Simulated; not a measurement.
# interstitial Na in Y: molecular dynamics, part 2 of 3

The plan is to see whether the interstitial stays in its void or moves on. The start is relaxed first. Runs: 300 steps of 3 fs at constant energy, with velocities drawn for 1800 K; 300 steps of 2 fs at constant energy, with velocities drawn for 1260 K. The host cell (hcp) has 16 atoms; the extra atom is the last.

DFT PBE+D3(BJ), plane waves, PAW, scalar-relativistic, no spin polarisation. Earlier steps stand in the parts before.

## 3. Run 1

300 steps of 3 fs at constant energy, with velocities drawn for 1800 K, from the relaxed start.

input.yaml

```yaml
accuracy: low
crystal:
  lattice:
    - [-3.65, -6.321985, 0.0]
    - [5.475, -3.160993, 0.0]
    - [0.0, 0.0, 11.4683]
  atoms:
    - { symbol: "Y", position: [0.75309624, 0.49813126, -0.00595417] }
    - { symbol: "Y", position: [0.50019315, 0.34486113, 0.23611629] }
    - { symbol: "Y", position: [0.77460138, 0.47668263, 0.47276229] }
    - { symbol: "Y", position: [0.49989306, 0.27728322, 0.76354286] }
    - { symbol: "Y", position: [0.50019684, -0.01203637, 0.01344468] }
    - { symbol: "Y", position: [0.24723831, 0.83459798, 0.25544429] }
    - { symbol: "Y", position: [0.49992988, 0.05291519, 0.48520292] }
    - { symbol: "Y", position: [0.22361259, 0.85808494, 0.77733696] }
    - { symbol: "Y", position: [0.24713144, 0.4983133, -0.00605297] }
    - { symbol: "Y", position: [0.00058701, 0.31872956, 0.2388723] }
    - { symbol: "Y", position: [0.22643673, 0.47747562, 0.47371682] }
    - { symbol: "Y", position: [-9.923e-05, 0.35118259, 0.7357193] }
    - { symbol: "Y", position: [0.00061462, 0.01545015, 0.01253294] }
    - { symbol: "Y", position: [0.75300533, 0.83475269, 0.25531905] }
    - { symbol: "Y", position: [-0.00012435, -0.01663755, 0.51407523] }
    - { symbol: "Y", position: [0.77734612, 0.85890917, 0.77829016] }
    - { symbol: Na, position: [0.50161508, 0.6678031, 0.62786466] }
basis:
  ecutwfc: 420.0
kpoints:
  mp_grid: { grid: [2, 2, 1] }
hamiltonian:
  xc: pbe
  dispersion: d3bj
scf:
  occupations: { method: fermi_dirac, width: 0.15 }
  lower_state_search: "off"
md:
  timestep: 3.0
  n_steps: 300
  ensemble: nve
  temperature: 1800.0
  initial_velocities: maxwell_boltzmann
  seed: 650172
```

Run with:

```
> dft run input.yaml --threads 2 --pin off --max-ram 5120MiB --backend cpu --events-out ev --progress --plain --runs-dir out
```

The log of the run (excerpt; [...] marks lines left out):

```text
Warning: md: disabling space-group detection — thermal motion breaks the input geometry's symmetry, so no spatial operation reduces the k-mesh or symmetrises the density; time reversal is kept, so that k and −k are solved as one point where they differ and the mesh holds both, and exact [...]
Warning: RAYON_NUM_THREADS=2 ignored (pool sized by the plan → 2); use --threads N
band count auto-derived: 115 (N_el = 185.0; filled up to band 93; 111 by the electrons, moments and atoms)
[...]
Pseudopotentials: kind: paw
Pseudopotential: Y, paw, valence charge 11, recommended cutoff 420 eV (normal), Y.paw
[...]
md step    18: t =    54.00 fs  T =   946.7 K  F+E_penalty+E_count = -63067.16304781 eV  E_kin = 1.958016 eV  conserved = -63065.20503140 eV  (3 SCF iters, 3 dispersion substeps)
[...]
md step    27: t =    81.00 fs  T =   810.1 K  F+E_penalty+E_count = -63066.88055558 eV  E_kin = 1.675320 eV  conserved = -63065.20523594 eV  (3 SCF iters, 3 dispersion substeps)
[...]
md step    36: t =   108.00 fs  T =   776.5 K  F+E_penalty+E_count = -63066.81132339 eV  E_kin = 1.606001 eV  conserved = -63065.20532230 eV  (3 SCF iters, 3 dispersion substeps)
md step    37: t =   111.00 fs  T =   779.2 K  F+E_penalty+E_count = -63066.81691852 eV  E_kin = 1.611535 eV  conserved = -63065.20538391 eV  (4 SCF iters, 3 dispersion substeps)
```

## 4. More of the same log: dynamics from the start

The log, continued (excerpt; [...] marks lines left out):

```text
md step    38: t =   114.00 fs  T =   782.1 K  F+E_penalty+E_count = -63066.82299211 eV  E_kin = 1.617539 eV  conserved = -63065.20545268 eV  (3 SCF iters, 3 dispersion substeps)
[...]
md step    56: t =   168.00 fs  T =   527.0 K  F+E_penalty+E_count = -63066.29452967 eV  E_kin = 1.090006 eV  conserved = -63065.20452327 eV  (3 SCF iters, 3 dispersion substeps)
[...]
  atom   4  Y     -0.12847169    -0.19119167     0.06530532
  atom   5  Y     -0.72901649    -0.26772536    -0.11627408
  atom   6  Y     -0.29355794    -0.74246529    -0.30035299
  atom   7  Y      0.15711877     0.21444776     0.11244398
  atom   8  Y     -0.15385007     0.70334408    -0.08033239
[...]
--- MD trajectory: 300 steps, t = 0.0 → 900.0 fs ---
  final state: T = 853.4 K   F+E_penalty+E_count = -63066.97027917 eV   E_kin = 1.765066 eV
  conserved energy: peak-to-peak 3.082e-3 eV (1.813e-4 eV/atom) over 900.0 fs
```

Run time: 8.1 min. Hardware: 2 threads of AMD EPYC 9R45 (Zen 5), shared host; peak memory 1.2 GiB.

## 5. Frames and traces

The trajectory, every 22 steps (energies from step 0); msd is the mean square displacement from the start, the centre of mass held:

| time (fs) | T (K) | potential energy change (meV/atom) | total energy change (meV/atom) | msd Na (Å²) | msd Y (Å²) |
| --- | --- | --- | --- | --- | --- |
| 0.0 | 1800 | 0.0 | 0.00 | 0.000 | 0.000 |
| 66.0 | 873 | 113.0 | 0.14 | 0.282 | 0.134 |
| 132.0 | 772 | 125.2 | 0.10 | 1.199 | 0.280 |
| 198.0 | 697 | 134.3 | 0.11 | 1.780 | 0.321 |
| 264.0 | 773 | 125.1 | 0.13 | 0.931 | 0.275 |
| 330.0 | 966 | 101.5 | 0.12 | 1.585 | 0.194 |
| 396.0 | 955 | 102.9 | 0.13 | 0.887 | 0.180 |
| 462.0 | 817 | 119.7 | 0.13 | 2.435 | 0.167 |
| 528.0 | 897 | 110.0 | 0.11 | 2.464 | 0.195 |
| 594.0 | 762 | 126.4 | 0.13 | 2.274 | 0.236 |
| 660.0 | 849 | 115.9 | 0.14 | 2.206 | 0.216 |
| 726.0 | 922 | 106.9 | 0.13 | 0.904 | 0.201 |
| 792.0 | 1155 | 78.5 | 0.10 | 0.715 | 0.215 |
| 858.0 | 694 | 134.7 | 0.16 | 0.754 | 0.338 |
| 900.0 | 853 | 115.3 | 0.14 | 1.443 | 0.427 |

time (fs), T (K) and a bar:
```
      0.0       1800 ##############################
     39.0       1116 #############
     78.0        821 ######
    117.0        785 #####
    156.0        587 
    195.0        679 ##
    234.0        757 ####
    273.0        786 #####
    312.0        869 #######
    351.0       1058 ############
    390.0        959 #########
    429.0        873 #######
    471.0        846 ######
    510.0        881 #######
    549.0        817 ######
    588.0        745 ####
    627.0        796 #####
    666.0        879 #######
    705.0        960 #########
    744.0        882 #######
    783.0       1100 #############
    822.0       1034 ###########
    861.0        681 ##
    900.0        853 #######
```

Pair distribution over the second half of the run:

| r (Å) | g Y–Y | g Y–Na |
| --- | --- | --- |
| 0.68 | 0.00 | 0.00 |
| 0.84 | 0.00 | 0.00 |
| 1.00 | 0.00 | 0.00 |
| 1.16 | 0.00 | 0.00 |
| 1.32 | 0.00 | 0.00 |
| 1.48 | 0.00 | 0.00 |
| 1.64 | 0.00 | 0.00 |
| 1.80 | 0.00 | 0.00 |
| 1.96 | 0.00 | 0.00 |
| 2.12 | 0.00 | 0.00 |
| 2.28 | 0.00 | 0.00 |
| 2.44 | 0.00 | 0.07 |
| 2.60 | 0.01 | 0.84 |
| 2.76 | 0.05 | 2.09 |
| 2.92 | 0.25 | 2.76 |
| 3.08 | 1.19 | 2.37 |

Maxima of the velocity power spectrum (cm⁻¹, relative height; resolution about 74 cm⁻¹): 110 (100).

## 6. Positions and forces

Positions (Å) and forces (eV/Å):

```xyz
17
Lattice="-3.650 -6.322 0.000 5.475 -3.161 0.000 0.000 0.000 11.468" Properties=species:S:1:pos:R:3:forces:R:3 pbc="T T T" time_fs=150.0 T=643 dE=2.3941
Y    -0.107   -6.699    0.364   -0.086    0.413   -0.145
Y     0.115   -4.292    2.693    0.331    1.028   -0.670
Y    -0.386   -6.310    4.452   -0.845   -1.096    0.759
Y    -0.039   -4.014    9.293    0.077   -0.057   -0.698
Y    -2.306   -3.309    0.088    0.854    0.288    0.491
Y     3.518   -3.923    3.100   -0.359   -0.083   -0.013
Y    -1.103   -3.044    6.028    0.238   -0.875   -0.605
Y     3.419   -4.327    8.545    0.403    0.526    0.396
Y     1.989   -3.262    0.124   -0.301   -0.105   -0.210
Y     1.171   -1.209    2.639    0.398   -0.527    0.080
Y     2.112   -2.563    5.941    0.010   -0.097   -0.584
Y     2.124   -0.833    8.525   -0.324   -0.022    0.420
Y    -0.144   -0.394   -0.240    0.423    0.033   -0.080
Y     2.381   -7.620    3.116   -0.885    0.697   -0.480
Y     0.020    0.230    5.762    0.178   -0.041    0.627
Y     1.903   -7.416    8.729   -0.397   -0.196   -0.289
Na    1.564   -5.475    5.875    0.284    0.113    1.000
17
Lattice="-3.650 -6.322 0.000 5.475 -3.161 0.000 0.000 0.000 11.468" Properties=species:S:1:pos:R:3:forces:R:3 pbc="T T T" time_fs=300.0 T=836 dE=1.9959
Y    -0.075   -6.290    0.293    0.185   -0.231   -0.218
Y    -0.017   -4.030    2.691    0.426   -0.738   -0.004
Y    -0.678   -6.513    4.496   -0.278   -0.071   -0.273
Y    -0.016   -4.048    8.872   -0.171   -0.368   -0.502
Y    -1.546   -3.102    0.259   -0.936    0.211   -0.522
Y     3.411   -4.017    3.207   -0.034   -0.036   -0.375
Y    -1.132   -3.503    5.530   -0.477    1.233    0.938
Y     3.842   -4.179    8.678   -0.553   -0.595   -0.381
Y     1.988   -3.246   -0.194    0.209   -0.250    0.892
Y     1.090   -1.307    2.455    0.689    0.296    0.542
Y     2.220   -2.805    5.967   -0.790   -0.263    0.408
Y     1.823   -0.916    8.883    0.875    0.126   -0.959
Y     0.118   -0.278   -0.139   -0.668    0.971    0.504
Y     1.890   -7.390    2.910    0.560   -0.672    0.017
Y     0.096    0.195    6.107    0.105   -0.407   -0.753
Y     1.740   -7.411    9.003    0.365    0.209    0.533
Na    1.222   -6.037    6.411    0.492    0.585    0.152
17
Lattice="-3.650 -6.322 0.000 5.475 -3.161 0.000 0.000 0.000 11.468" Properties=species:S:1:pos:R:3:forces:R:3 pbc="T T T" time_fs=450.0 T=791 dE=2.0897
Y    -0.139   -6.121   -0.153   -0.303   -0.004    0.298
Y     0.239   -4.433    2.659   -0.515   -0.153    0.555
Y    -0.634   -6.466    5.312   -0.912    0.972   -1.657
Y    -0.107   -4.441    8.456    0.395    1.081    0.159
Y    -1.645   -2.764    0.278    0.167   -0.674    0.040
Y     3.543   -4.079    2.895    0.404   -0.020    0.508
Y    -1.571   -2.859    5.659    0.134   -0.824   -0.428
Y     3.832   -4.323    8.662    0.109    0.259    0.066
Y     1.917   -3.180   -0.156   -0.527    0.074   -0.646
Y     1.650   -1.441    2.623   -0.335    0.976    0.043
Y     1.657   -3.155    5.865    0.423   -0.561   -0.333
Y     2.240   -1.002    8.329   -1.142   -0.691    0.843
Y    -0.331    0.415    0.320    0.737   -0.614   -0.074
Y     2.141   -7.519    3.113   -0.225    0.345    0.028
Y    -0.271    0.079    5.772    0.501   -0.231    0.150
Y     2.199   -7.390    9.270    0.014   -0.352    0.377
Na    1.354   -6.655    6.855    1.076    0.416    0.073
17
Lattice="-3.650 -6.322 0.000 5.475 -3.161 0.000 0.000 0.000 11.468" Properties=species:S:1:pos:R:3:forces:R:3 pbc="T T T" time_fs=600.0 T=780 dE=2.1109
Y    -0.308   -6.253   -0.185    0.644   -0.282   -0.399
Y     0.068   -4.301    2.669    0.340    0.238   -0.094
Y    -0.813   -5.843    5.474    0.463   -0.598   -0.254
Y     0.254   -3.936    8.273   -0.592   -0.745    0.228
Y    -1.970   -3.169    0.550   -0.277    0.516   -0.259
Y     3.870   -4.036    2.930   -0.172   -0.255   -0.698
Y    -1.248   -2.922    5.432   -0.783    0.009    0.464
Y     3.804   -4.152    8.714   -0.699    0.032    0.369
Y     1.451   -3.103   -0.233    0.644   -0.008    0.077
Y     1.825   -0.981    2.703   -0.070   -0.385    0.369
Y     2.058   -3.559    5.274   -0.576    0.782    0.980
Y     1.542   -1.166    8.282    1.484   -0.055    0.341
Y     0.000   -0.083    0.307   -0.673    0.118   -0.065
Y     1.756   -7.242    3.284    0.148   -0.138    0.130
Y    -0.083   -0.131    5.818   -0.450    0.605   -0.110
Y     2.520   -7.789    9.537    0.094    0.370   -1.024
Na    1.328   -6.714    7.144    0.475   -0.206   -0.056
17
Lattice="-3.650 -6.322 0.000 5.475 -3.161 0.000 0.000 0.000 11.468" Properties=species:S:1:pos:R:3:forces:R:3 pbc="T T T" time_fs=750.0 T=885 dE=1.8953
Y     0.087   -6.566   -0.516   -0.190    0.631    0.934
Y     0.017   -4.087    2.772   -0.342    0.161   -0.856
Y    -0.341   -5.888    5.222   -0.370   -0.284    0.957
Y     0.087   -4.043    8.645   -0.005    1.115    0.033
Y    -2.277   -3.232    0.210    1.060    0.200    0.281
Y     3.352   -4.207    2.798    0.490    0.425    0.220
Y    -1.490   -2.841    5.603   -0.370   -0.176   -0.153
Y     3.476   -4.352    8.960    1.133   -0.353   -0.426
Y     1.855   -3.005   -0.083   -0.698   -0.325    0.720
Y     1.603   -0.950    2.927   -0.004   -0.166   -0.362
Y     1.798   -2.875    5.848    0.132   -0.659   -0.962
Y     2.431   -1.436    8.461   -0.477    0.600   -0.566
Y    -0.088   -0.185    0.000    0.214   -0.159    0.618
Y     1.679   -7.389    3.061   -0.053    0.030   -0.289
Y    -0.297    0.211    5.884    0.487    0.126    0.285
Y     2.761   -7.980    8.977   -0.637   -0.939    0.014
Na    1.612   -6.088    7.369   -0.369   -0.228   -0.449
17
Lattice="-3.650 -6.322 0.000 5.475 -3.161 0.000 0.000 0.000 11.468" Properties=species:S:1:pos:R:3:forces:R:3 pbc="T T T" time_fs=900.0 T=853 dE=1.9600
Y    -0.051   -6.053    0.198   -0.368   -0.731   -1.300
Y    -0.306   -4.181    2.684    0.205    0.376    0.953
Y    -0.564   -6.221    5.447    0.456    0.429   -0.066
Y     0.307   -3.511    8.945   -0.129   -0.191    0.065
Y    -1.681   -2.993    0.038   -0.729   -0.268   -0.116
Y     3.437   -3.855    3.079   -0.294   -0.743   -0.300
Y    -2.168   -3.138    5.521    0.157    0.214    0.112
Y     4.009   -4.485    8.489   -0.154    0.703   -0.080
Y     2.024   -3.277    0.210   -0.154    0.709   -0.439
Y     1.363   -1.064    2.814    0.454    0.274    0.160
Y     1.300   -2.880    5.576   -0.089   -0.258    0.715
Y     2.985   -1.577    8.323    0.237   -0.382    0.354
Y    -0.099   -0.100    0.227    0.305    0.254   -0.772
Y     1.645   -7.246    2.667    0.069    0.153    0.430
Y    -0.380    0.441    5.628   -0.130   -0.484    0.436
Y     2.838   -8.760    8.694    0.390    0.979   -0.050
Na    1.589   -5.799    8.258   -0.227   -1.038   -0.103
```

Reading of run 1. The temperature starts at 1800 K and averages 869 K in the second half, where it ranges from 663 to 1170 K; a mean near half the start is what vibrations about a minimum give, since they share energy equally between motion and strain. The total energy strays from its start by at most 0.18 meV/atom, 0.2 % of the mean kinetic energy, which is good for a step of 3 fs. The atom that moves most swings out by 1.63 Å (the median distance to the nearest neighbour, bonds to H left out, is 3.23 Å), and none ends a neighbour distance from its start. The interstitial Na17 strays up to 1.66 Å from where this run began and ends 1.22 Å from it (the host's drift taken out).

## 7. Run 2

300 steps of 2 fs at constant energy, with velocities drawn for 1260 K, starting from the last frame of an earlier run, with new velocities.

input.yaml

```yaml
accuracy: low
crystal:
  lattice:
    - [-3.65, -6.321985, 0.0]
    - [5.475, -3.160993, 0.0]
    - [0.0, 0.0, 11.4683]
  atoms:
    - { symbol: "Y", position: [0.72152706, 0.47174264, 0.01723029] }
    - { symbol: "Y", position: [0.51696729, 0.28869699, 0.23407521] }
    - { symbol: "Y", position: [0.77666746, 0.4147613, 0.47494762] }
    - { symbol: "Y", position: [0.39548837, 0.31974025, 0.77994037] }
    - { symbol: "Y", position: [0.47017522, 0.00649211, 0.0033581] }
    - { symbol: "Y", position: [0.22200571, 0.77568276, 0.26847861] }
    - { symbol: "Y", position: [0.52076629, -0.04872664, 0.48139403] }
    - { symbol: "Y", position: [0.25748132, 0.90390754, 0.74017006] }
    - { symbol: "Y", position: [0.25014641, 0.5364079, 0.01833828] }
    - { symbol: "Y", position: [0.0329178, 0.27090944, 0.24541419] }
    - { symbol: "Y", position: [0.25262118, 0.40581347, 0.48621468] }
    - { symbol: "Y", position: [-0.01733611, 0.53370295, 0.72571732] }
    - { symbol: "Y", position: [0.01861015, -0.00569264, 0.01980486] }
    - { symbol: "Y", position: [0.74699144, 0.79842242, 0.23259933] }
    - { symbol: "Y", position: [-0.02622742, -0.08695632, 0.49078422] }
    - { symbol: "Y", position: [0.84479491, 1.08160213, 0.75805112] }
    - { symbol: Na, position: [0.57919876, 0.67626924, 0.72009971] }
basis:
  ecutwfc: 420.0
kpoints:
  mp_grid: { grid: [2, 2, 1] }
hamiltonian:
  xc: pbe
  dispersion: d3bj
scf:
  occupations: { method: fermi_dirac, width: 0.15 }
  lower_state_search: "off"
md:
  timestep: 2
  n_steps: 300
  ensemble: nve
  temperature: 1260.0
  initial_velocities: maxwell_boltzmann
  seed: 169120
```

Run with:

```
> dft run input.yaml --threads 2 --pin off --max-ram 5120MiB --backend cpu --events-out ev --progress --plain --runs-dir out
```

The log of the run (excerpt; [...] marks lines left out):

```text
Warning: md: disabling space-group detection — thermal motion breaks the input geometry's symmetry, so no spatial operation reduces the k-mesh or symmetrises the density; time reversal is kept, so that k and −k are solved as one point where they differ and the mesh holds both, and exact [...]
Warning: RAYON_NUM_THREADS=2 ignored (pool sized by the plan → 2); use --threads N
band count auto-derived: 114 (N_el = 185.0; filled up to band 93; 111 by the electrons, moments and atoms)
[...]
Pseudopotentials: kind: paw
Pseudopotential: Y, paw, valence charge 11, recommended cutoff 420 eV (normal), Y.paw
[...]
md step    20: t =    40.00 fs  T =  1148.0 K  F+E_penalty+E_count = -63066.73859226 eV  E_kin = 2.374195 eV  conserved = -63064.36439698 eV  (8 SCF iters)
[...]
md step    30: t =    60.00 fs  T =  1003.8 K  F+E_penalty+E_count = -63066.44023185 eV  E_kin = 2.076003 eV  conserved = -63064.36422863 eV  (8 SCF iters)
[...]
md step    38: t =    76.00 fs  T =   915.2 K  F+E_penalty+E_count = -63066.25681448 eV  E_kin = 1.892764 eV  conserved = -63064.36405004 eV  (2 SCF iters)
md step    39: t =    78.00 fs  T =   910.7 K  F+E_penalty+E_count = -63066.24741223 eV  E_kin = 1.883376 eV  conserved = -63064.36403623 eV  (3 SCF iters)
```

[end of part 2 of 3]
